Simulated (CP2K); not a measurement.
# UBLYP-D3(BJ)/DZVP-MOLOPT-SR-GTH (core potential) run of InSiH3ClO (SMILES [SiH3][O][In][Cl]), part 2 of 2

CP2K 2026.2. The steps go on from the part before.

## Step 3: The singlet cation

gas.inp

```
&GLOBAL
 PROJECT gas
 RUN_TYPE ENERGY
 PRINT_LEVEL MEDIUM
&END GLOBAL

&FORCE_EVAL
 METHOD Quickstep
 &DFT
  BASIS_SET_FILE_NAME BASIS_MOLOPT
  POTENTIAL_FILE_NAME GTH_POTENTIALS
  CHARGE 1
  MULTIPLICITY 1
  &QS
   METHOD GPW
   EPS_DEFAULT 1.0E-10
  &END QS
  &MGRID
   CUTOFF 400
   REL_CUTOFF 50
   NGRIDS 4
  &END MGRID
  &POISSON
   PERIODIC NONE
   POISSON_SOLVER MULTIPOLE
  &END POISSON
  &SCF
   SCF_GUESS ATOMIC
   EPS_SCF 1.0E-06
   MAX_SCF 50
   &OT ON
    MINIMIZER DIIS
    PRECONDITIONER FULL_ALL
   &END OT
   &OUTER_SCF
    EPS_SCF 1.0E-06
    MAX_SCF 8
   &END OUTER_SCF
  &END SCF
  &XC
   &XC_FUNCTIONAL BLYP
   &END XC_FUNCTIONAL
   &VDW_POTENTIAL
    POTENTIAL_TYPE PAIR_POTENTIAL
    &PAIR_POTENTIAL
     TYPE DFTD3(BJ)
     PARAMETER_FILE_NAME dftd3.dat
     REFERENCE_FUNCTIONAL BLYP
     R_CUTOFF 15
    &END PAIR_POTENTIAL
   &END VDW_POTENTIAL
  &END XC
  &PRINT
   &MOMENTS
    PERIODIC F
    REFERENCE COM
    MAX_MOMENT 1
   &END MOMENTS
   &MO_CUBES
    NLUMO 1
    NHOMO -1
    WRITE_CUBE F
   &END MO_CUBES
   &HIRSHFELD OFF
   &END HIRSHFELD
  &END PRINT
 &END DFT
 &SUBSYS
  &CELL
   ABC [angstrom] 9.2 12.9 10
   PERIODIC NONE
  &END CELL
  &COORD
   SCALED T
   Si   0.53494022   0.66329070   0.52551500
   O    0.55527717   0.54032946   0.49088500
   In   0.48557065   0.44097287   0.35237500
   Cl   0.56908152   0.26966279   0.37531500
   H    0.58707065   0.73033721   0.41390500
   H    0.62049457   0.68756977   0.64762500
   H    0.37950543   0.68976357   0.55042500
  &END COORD
  &KIND Si
   BASIS_SET DZVP-MOLOPT-SR-GTH-q4
   POTENTIAL GTH-BLYP-q4
  &END KIND
  &KIND O
   BASIS_SET DZVP-MOLOPT-SR-GTH-q6
   POTENTIAL GTH-BLYP-q6
  &END KIND
  &KIND In
   BASIS_SET DZVP-MOLOPT-SR-GTH-q13
   POTENTIAL GTH-BLYP-q13
  &END KIND
  &KIND Cl
   BASIS_SET DZVP-MOLOPT-SR-GTH-q7
   POTENTIAL GTH-BLYP-q7
  &END KIND
  &KIND H
   BASIS_SET DZVP-MOLOPT-SR-GTH-q1
   POTENTIAL GTH-BLYP-q1
  &END KIND
 &END SUBSYS
&END FORCE_EVAL
```

Started as:

```
$ OMP_NUM_THREADS=1 cp2k.psmp -i gas.inp -o gas.out
```

What it wrote:

```text
CP2K| version string:                                       CP2K version 2026.2
 CP2K| Input file name                                                   gas.inp

 GLOBAL| Basis set file name                                        BASIS_MOLOPT
 GLOBAL| Potential file name                                      GTH_POTENTIALS
 GLOBAL| Coordinate file name                                      __STD_INPUT__
 GLOBAL| Method name                                                        CP2K
 GLOBAL| Project name                                                        gas
 GLOBAL| Run type                                                         ENERGY
 GLOBAL| FFT library                                                       FFTW3
 GLOBAL| Diagonalization library                                       ScaLAPACK
 GLOBAL| Global print level                                               MEDIUM
 GLOBAL| Total number of message passing processes                             1
 GLOBAL| Number of threads for this process                                    1
 GLOBAL| CPU model name                                                  UNKNOWN

 CELL| Volume [angstrom^3]:                                          1186.800000
 CELL| Vector a [angstrom]:       9.200     0.000     0.000   |a| =     9.200000
 CELL| Vector b [angstrom]:       0.000    12.900     0.000   |b| =    12.900000
 CELL| Vector c [angstrom]:       0.000     0.000    10.000   |c| =    10.000000
 CELL| Angle (b,c), alpha [degree]:                                    90.000000
 CELL| Angle (a,c), beta  [degree]:                                    90.000000
 CELL| Angle (a,b), gamma [degree]:                                    90.000000
 CELL| Numerically orthorhombic:                                             YES
 CELL| Periodicity                                                          NONE

 GENERATE|  Preliminary Number of Bonds generated:                             0
 GENERATE|  Achieved consistency in connectivity generation.

 PW_GRID| Information for grid number                                          1
 PW_GRID| Cutoff [a.u.]                                                     19.1
 PW_GRID| spherical cutoff:                                                   NO
 PW_GRID|   Bounds   1              0      49                Points:          50
 PW_GRID|   Bounds   2              0      49                Points:          50
 PW_GRID|   Bounds   3              0      49                Points:          50
 PW_GRID| Volume element (a.u.^3)  0.6407E-01     Volume (a.u.^3)      8008.9235
 PW_GRID| Grid span                                                    HALFSPACE

 DFT| Spin restricted Kohn-Sham (RKS) calculation                            RKS
 DFT| Multiplicity                                                             1
 DFT| Number of spin states                                                    1
 DFT| Charge                                                                   1
 DFT| Self-interaction correction (SIC)                                       NO
 DFT| Cutoffs: density                                              1.000000E-10
 DFT|          gradient                                             1.000000E-10
 DFT|          tau                                                  1.000000E-10
 DFT|          cutoff_smoothing_range                               0.000000E+00
 DFT| XC density smoothing                                                  NONE
 DFT| XC derivatives                                                          PW

 FUNCTIONAL| BECKE88:
 FUNCTIONAL| LYP:

 vdW POTENTIAL|                                                   Pair Potential
 vdW POTENTIAL|          DFT-D3 (Version 3.1)
 vdW POTENTIAL|          Potential Form: S. Grimme et al, JCP 132: 154104 (2010)
 vdW POTENTIAL|          BJ Damping: S. Grimme et al, JCC 32: 1456 (2011)
 vdW POTENTIAL|          Cutoff Radius [Bohr]:                             28.35
 vdW POTENTIAL|          s6 Scaling Factor:                               1.0000
 vdW POTENTIAL|          a1 Damping Factor:                               0.4298
 vdW POTENTIAL|          s8 Scaling Factor:                               2.6996
 vdW POTENTIAL|          a2 Damping Factor:                               4.2359
 vdW POTENTIAL|          Cutoff for CN calculation:                   0.1000E-05

 QS| Method:                                                                 GPW
 QS| Density plane wave grid type                        NON-SPHERICAL FULLSPACE
 QS| Number of grid levels:                                                    4
 QS| Density cutoff [a.u.]:                                                200.0
 QS| Multi grid cutoff [a.u.]: 1) grid level                               200.0
 QS|                           2) grid level                                66.7
 QS|                           3) grid level                                22.2
 QS|                           4) grid level                                 7.4
 QS| Grid level progression factor:                                          3.0
 QS| Relative density cutoff [a.u.]:                                        25.0
 QS| Interaction thresholds: eps_pgf_orb:                                1.0E-05
 QS|                         eps_filter_matrix:                          0.0E+00
 QS|                         eps_core_charge:                            1.0E-12
 QS|                         eps_rho_gspace:                             1.0E-10
 QS|                         eps_rho_rspace:                             1.0E-10
 QS|                         eps_gvg_rspace:                             1.0E-05
[... 193 lines left out ...]
  Step     Update method      Time    Convergence         Total energy    Change
[... 3 lines left out ...]
  Decoupling Energy:                                               0.0843472707
[... 3 lines left out ...]
  Decoupling Energy:                                               0.0857269526
[... 3 lines left out ...]
  Decoupling Energy:                                               0.0876561456
[... 3 lines left out ...]
  Decoupling Energy:                                               0.0876133555
[... 3 lines left out ...]
  Decoupling Energy:                                               0.0877232482
[... 3 lines left out ...]
  Decoupling Energy:                                               0.0876719354
[... 3 lines left out ...]
  Decoupling Energy:                                               0.0875493737
[... 3 lines left out ...]
  Decoupling Energy:                                               0.0874969320
[... 3 lines left out ...]
  Decoupling Energy:                                               0.0874627361
[... 3 lines left out ...]
  Decoupling Energy:                                               0.0874554641
[... 3 lines left out ...]
  Decoupling Energy:                                               0.0874522376
[... 3 lines left out ...]
  Decoupling Energy:                                               0.0874530961
[... 3 lines left out ...]
  Decoupling Energy:                                               0.0874575991
[... 3 lines left out ...]
  Decoupling Energy:                                               0.0874608494
[... 3 lines left out ...]
  Decoupling Energy:                                               0.0874639110
[... 3 lines left out ...]
  Decoupling Energy:                                               0.0874651743
[... 3 lines left out ...]
  Decoupling Energy:                                               0.0874668426
[... 3 lines left out ...]
  Decoupling Energy:                                               0.0874670972
[... 3 lines left out ...]
  Decoupling Energy:                                               0.0874673899
[... 3 lines left out ...]
  Decoupling Energy:                                               0.0874671579
[... 3 lines left out ...]
  Decoupling Energy:                                               0.0874673734
[... 3 lines left out ...]
  Decoupling Energy:                                               0.0874671721
[... 3 lines left out ...]
  Decoupling Energy:                                               0.0874671650
[... 3 lines left out ...]
  Decoupling Energy:                                               0.0874670388
[... 3 lines left out ...]
  Decoupling Energy:                                               0.0874672169
[... 12 lines left out ...]
  Hartree energy:                                              51.73098862336695
[... 1 line left out ...]
  Dispersion energy:                                           -0.01294396733798
[... 3 lines left out ...]
  outer SCF iter =    1 RMS gradient =   0.85E-05 energy =        -92.4727852737
[... 5 lines left out ...]
                                         safer DIIS on
  Preconditioner : FULL_ALL            : diagonalization, state selective
  Precond_solver : DEFAULT
  stepsize       :    0.15000000                  energy_gap     :    0.08000000
  eps_taylor     :   0.10000E-15                  max_taylor     :             4
  ----------------------------------- OT ---------------------------------------

  Step     Update method      Time    Convergence         Total energy    Change
  ------------------------------------------------------------------------------
  Decoupling Energy:                                               0.0874671247
     1 OT DIIS     0.15E+00    2.4     0.00001200       -92.4727852786 -4.92E-09
  Decoupling Energy:                                               0.0874671583
     2 OT DIIS     0.15E+00    1.2     0.00000644       -92.4727852988 -2.01E-08
  Decoupling Energy:                                               0.0874671493
     3 OT DIIS     0.15E+00    1.2     0.00000591       -92.4727853055 -6.75E-09
  Decoupling Energy:                                               0.0874671364
     4 OT DIIS     0.15E+00    1.2     0.00000282       -92.4727853074 -1.89E-09
  Decoupling Energy:                                               0.0874671224
     5 OT DIIS     0.15E+00    1.2     0.00000208       -92.4727853081 -6.65E-10
  Decoupling Energy:                                               0.0874671551
     6 OT DIIS     0.15E+00    1.2     0.00000107       -92.4727853089 -8.03E-10
  Decoupling Energy:                                               0.0874671069
     7 OT DIIS     0.15E+00    1.1     0.00000044       -92.4727853093 -3.59E-10

  *** SCF run converged in     7 steps ***

  Electronic density on regular grids:        -32.0000000005       -0.0000000005
  Core density on regular grids:               32.9999999970       -0.0000000030
  Total charge density on r-space grids:        0.9999999964
  Total charge density g-space grids:           0.9999999964

  Overlap energy of the core charge distribution:               0.00000003378390
  Self energy of the core charge distribution:               -179.87383117184373
  Core Hamiltonian energy:                                     51.38602546003700
  Hartree energy:                                              51.73098765992530
  Exchange-correlation energy:                                -15.70302332382373
  Dispersion energy:                                           -0.01294396733798

  Total energy:                                               -92.47278530925927

  outer SCF iter =    2 RMS gradient =   0.44E-06 energy =        -92.4727853093
  outer SCF loop converged in   2 iterations or   57 steps

 !-----------------------------------------------------------------------------!
                     Mulliken Population Analysis

 #  Atom  Element  Kind  Atomic population                           Net charge
       1     Si       1          3.737980                              0.262020
       2     O        2          6.415525                             -0.415525
       3     In       3         12.058450                              0.941550
       4     Cl       4          6.959269                              0.040731
       5     H        5          0.950551                              0.049449
       6     H        5          0.928258                              0.071742
       7     H        5          0.949967                              0.050033
 # Total charge                             32.000000                  1.000000

 !-----------------------------------------------------------------------------!

 ELECTRIC/MAGNETIC MOMENTS
  Reference Point [Bohr]              8.93460071     11.06487385      7.46805799
  Charges
    Electronic=    -32.00000000    Core=    33.00000000    Total=     1.00000000
  Dipoles are based on the traditional operator.
  Dipole moment [Debye]
    X= -0.1514146E+01 Y=  0.2289248E+01 Z= -0.1182844E+01  Total=      2.9887141

  Eigenvalues of the occupied subspace spin            1
 ---------------------------------------------
      -1.10074092     -0.97896934     -0.95681744     -0.95573641
      -0.95537755     -0.95016153     -0.91298675     -0.66947400
      -0.59352495     -0.54236164     -0.53126460     -0.52313931
      -0.47501544     -0.47307321     -0.45525100     -0.43924337
 Fermi Energy [eV] :  -11.952420

  Using OT eigensolver for additional unoccupied orbitals spin            1
  Lowest Eigenvalues of the unoccupied subspace spin            1
 -----------------------------------------------------
 OT| Eigensolver reached convergence in 91 iterations
      -0.41601060

 HOMO - LUMO gap [eV] :    0.632196

 ENERGY| Total FORCE_EVAL ( QS ) energy [hartree]            -92.472785309259265

 MEMORY| Estimated peak process memory [MiB]                                 968

 -------------------------------------------------------------------------------
 ----                             MULTIGRID INFO                            ----
 -------------------------------------------------------------------------------
 count for grid        1:          24951          cutoff [a.u.]          200.00
 count for grid        2:          20653          cutoff [a.u.]           66.67
 count for grid        3:          11843          cutoff [a.u.]           22.22
 count for grid        4:           3131          cutoff [a.u.]            7.41
 total gridlevel count  :          60578

 -------------------------------------------------------------------------------
 -                                                                             -
 -                                T I M I N G                                  -
 -                                                                             -
 -------------------------------------------------------------------------------
 SUBROUTINE                       CALLS  ASD         SELF TIME        TOTAL TIME
                                MAXIMUM       AVERAGE  MAXIMUM  AVERAGE  MAXIMUM
 CP2K                                 1  1.0    0.158    0.158   70.297   70.297
 qs_energies                          1  2.0    0.000    0.000   69.665   69.665
 scf_env_do_scf                       1  3.0    0.000    0.000   68.958   68.958
 scf_env_do_scf_inner_loop           57  4.0    0.004    0.004   66.791   66.791
 qs_ks_update_qs_env                 59  5.0    0.000    0.000   57.141   57.141
 rebuild_ks_matrix                   57  6.0    0.000    0.000   57.138   57.138
 qs_ks_build_kohn_sham_matrix        57  7.0    0.006    0.006   57.137   57.137
 fft_wrap_pw1pw2                    975 10.3    0.016    0.016   50.121   50.121
 fft_wrap_pw1pw2_200                630 11.8    6.472    6.472   48.926   48.926
 qs_vxc_create                       57  8.0    0.001    0.001   42.273   42.273
 xc_vxc_pw_create                    57  9.0    0.637    0.637   42.272   42.272
 xc_pw_derive                       342 11.0    0.003    0.003   29.289   29.289
 fft3d_s                            976 12.3   26.005   26.005   26.014   26.014
 xc_pw_divergence                    57 10.0    0.002    0.002   21.579   21.579
 xc_rho_set_and_dset_create          57 10.0    1.959    1.959   19.831   19.831
 -------------------------------------------------------------------------------

 -------------------------------------------------------------------------------
```

It took 71 s on 1 thread of Arm Neoverse V2, shared host; peak memory 0.98 GiB.

## Step 4: Results

The summary covers parts 1 to 2.

Level: UBLYP-D3(BJ)/DZVP-MOLOPT-SR-GTH (core potential).

| quantity | value |
| --- | --- |
| doublet InSiH3ClO: total energy | -92.78690 Eh |
| doublet InSiH3ClO: dipole moment | 2.30 D |
| doublet InSiH3ClO: HOMO energy (highest over α and β) | -5.70 eV |
| doublet InSiH3ClO: LUMO energy (lowest over α and β) | -5.00 eV |
| doublet InSiH3ClO: dispersion energy | -33.98 kJ/mol |
| doublet InSiH3ClO: ⟨S²⟩ | 0.752 |
| singlet cation: total energy | -92.47279 Eh |
| singlet cation: HOMO energy | -11.95 eV |
| singlet cation: LUMO energy | -11.32 eV |
| singlet cation: HOMO–LUMO gap | 0.63 eV |
| singlet cation: dispersion energy | -33.98 kJ/mol |
| vertical ionisation energy (to the singlet cation) | 8.547 eV |

The vertical ionisation energy comes to 8.55 eV (825 kJ/mol). Only the singlet of the ionised species was computed; a triplet could lie lower.
